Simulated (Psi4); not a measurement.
# BHBr (SMILES [BH]Br): UPBE0/6-31G(d) (spherical functions, sweep point 5)

Aim: the vertical electron affinity of BHBr at UPBE0/6-31G* (spherical functions, sweep point 5), from 2 runs. 

Program for the calculation: Psi4 1.11.

4 further runs of the same task are left out: 4 set aside as unsound or not needed.

### Step 1. The molecule

The species is BHBr (3 atoms), meant as a doublet with charge 0. SMILES: `[BH]Br`. The shape is that of a PBE0-D4/def2-TZVP optimisation.

Bond lengths: B1–Br2 1.868 Å, B1–H3 1.193 Å. Angles: Br2–B1–H3 123.6°.

### Step 2. A single-point energy at UPBE0/6-31G(d) (spherical functions, sweep point 5)

Contents of job.dat:

```
memory 1600 mb

molecule geom {
  0 2
  B     -0.094500    -0.523000    -0.115700
  Br     1.181000     0.563200     0.709800
  H     -1.097400    -0.105000    -0.607300
  units angstrom
  symmetry c1
}

set basis 6-31G*
set reference uks
set puream true
set scf_type pk
set dft_radial_points 75
set dft_spherical_points 302
set maxiter 150

energy("pbe0")
print_variables()
```

The run is started by

```console
$ psi4 job.dat job.out -n 1
```

job.out:

```text
[...]
  Running in c1 symmetry.
[...]
  Nuclear repulsion =   58.623728353523035
[...]
  Multiplicity = 2
[...]
  Nalpha       = 21
  Nbeta        = 20
[...]
    Number of basis functions: 48
[...]
   @UKS iter   1: -2598.63645435621493   -1.45205e+00   2.92248e-02 DIIS/ADIIS
[...]
   @UKS iter   9: -2598.89870414694860   -6.04314e-09   4.13625e-07 DIIS
[...]
   @S^2 Observed:                7.524892705E-01
[...]
    Orbital Energies [Eh]
    ---------------------
    Alpha Occupied:
       1A   -483.239963     2A    -62.687748     3A    -56.463255
       4A    -56.461851     5A    -56.461174     6A     -8.811713
       7A     -6.863490     8A     -6.619071     9A     -6.613475
      10A     -6.610899    11A     -2.685384    12A     -2.683915
      13A     -2.681825    14A     -2.677314    15A     -2.677128
      16A     -0.830317    17A     -0.521595    18A     -0.412319
      19A     -0.349744    20A     -0.348217    21A     -0.222183
    Alpha Virtual:
      22A     -0.074958    23A      0.069330    24A      0.172924
      25A      0.244411    26A      0.318646    27A      0.329595
[...]
  @UKS Final Energy: -2598.89870414694860
   => Energetics <=
    Nuclear Repulsion Energy =             58.6237283535230347
    One-Electron Energy =               -3731.2251956946993232
    Two-Electron Energy =                1145.6342580635455306
    DFT Exchange-Correlation Energy =     -71.9314948693175751
    Empirical Dispersion Energy =           0.0000000000000000
    VV10 Nonlocal Energy =                  0.0000000000000000
    Total Energy =                      -2598.8987041469486030
[...]
 Multipole Moments:
 ------------------------------------------------------------------------------------
     Multipole            Electronic (a.u.)      Nuclear  (a.u.)        Total (a.u.)
 ------------------------------------------------------------------------------------
 L = 1.  Multiply by 2.5417464519 to convert [e a0] to [Debye]
 Dipole X            :          2.6677262           -2.8160972           -0.1483711
 Dipole Y            :          0.8691539           -0.7678435            0.1013104
 Dipole Z            :          0.0000000           -0.0000000            0.0000000
 Magnitude           :                                                    0.1796601
[...]
```

It took 3.3 s on 1 thread of Intel Xeon Platinum 8488C (Sapphire Rapids), shared host; peak memory 0.29 GiB.

### Step 3. The singlet anion

Contents of input.inp:

```
memory 1.6 GB

molecule m {
  -1 1
  B     -0.094500    -0.523000    -0.115700
  Br     1.181000     0.563200     0.709800
  H     -1.097400    -0.105000    -0.607300
  symmetry c1
}

set {
  reference rks
  puream true
  scf_type pk
  dft_radial_points 75
  dft_spherical_points 302
}

energy("pbe0/6-31G*")
```

The run is started by

```console
$ psi4 -i input.inp -o input.out -n 1
```

input.out:

```text
[...]
  Running in c1 symmetry.
[...]
  Nuclear repulsion =   58.623728353523035
[...]
  Multiplicity = 1
[...]
  Nalpha       = 21
  Nbeta        = 21
[...]
    Number of basis functions: 48
[...]
   @RKS iter   1: -2598.52060084755658   -1.33620e+00   2.99998e-02 DIIS/ADIIS
[...]
   @RKS iter   8: -2598.86791739401042   -1.10213e-08   6.10978e-07 DIIS
[...]
    Orbital Energies [Eh]
    ---------------------
    Doubly Occupied:
       1A   -482.996132     2A    -62.443871     3A    -56.218923
       4A    -56.218339     5A    -56.217315     6A     -8.567795
       7A     -6.524869     8A     -6.373959     9A     -6.370624
      10A     -6.367168    11A     -2.440734    12A     -2.439826
      13A     -2.437147    14A     -2.434407    15A     -2.434036
      16A     -0.583883    17A     -0.250112    18A     -0.146687
      19A     -0.116800    20A     -0.100340    21A      0.121334
[...]
  @RKS Final Energy: -2598.86791739401042
   => Energetics <=
    Nuclear Repulsion Energy =             58.6237283535230347
    One-Electron Energy =               -3741.4408222218494302
    Two-Electron Energy =                1156.0917071281187418
    DFT Exchange-Correlation Energy =     -72.1425306538024103
    Empirical Dispersion Energy =           0.0000000000000000
    VV10 Nonlocal Energy =                  0.0000000000000000
    Total Energy =                      -2598.8679173940104192
[...]
 Multipole Moments:
 ------------------------------------------------------------------------------------
     Multipole            Electronic (a.u.)      Nuclear  (a.u.)        Total (a.u.)
 ------------------------------------------------------------------------------------
 L = 1.  Multiply by 2.5417464519 to convert [e a0] to [Debye]
 Dipole X            :          4.2868199           -2.8160972            1.4707226
 Dipole Y            :          2.5897654           -0.7678435            1.8219219
 Dipole Z            :          0.0000000           -0.0000000            0.0000000
 Magnitude           :                                                    2.3414577
[...]
```

It took 2.8 s on 1 thread of Intel Xeon Platinum 8488C (Sapphire Rapids), shared host; peak memory 0.28 GiB.

### Step 4. Outcome

At UPBE0/6-31G* (spherical functions, sweep point 5):

```
                                                            quantity           value
                                          doublet BHBr: total energy  -2598.89870 Eh
                                         doublet BHBr: dipole moment          0.46 D
                    doublet BHBr: HOMO energy (highest over α and β)        -6.05 eV
                     doublet BHBr: LUMO energy (lowest over α and β)        -2.04 eV
                                                  doublet BHBr: ⟨S²⟩           0.752
                                         singlet anion: total energy  -2598.86792 Eh
                                          singlet anion: HOMO energy         3.30 eV
                                          singlet anion: LUMO energy         5.69 eV
singlet anion: HOMO–LUMO gap (to an unbound level, set by the basis)         2.39 eV
                   vertical electron affinity (to the singlet anion)       -0.838 eV
```

The anion lies 0.84 eV (19.3 kcal/mol) above the neutral: the electron isn't bound at this level, and such a value depends on the basis. Without diffuse functions anions come out too high. The HOMO (singlet anion) lies at positive energy, 3.30 eV; only total energies tell whether the electron is bound.
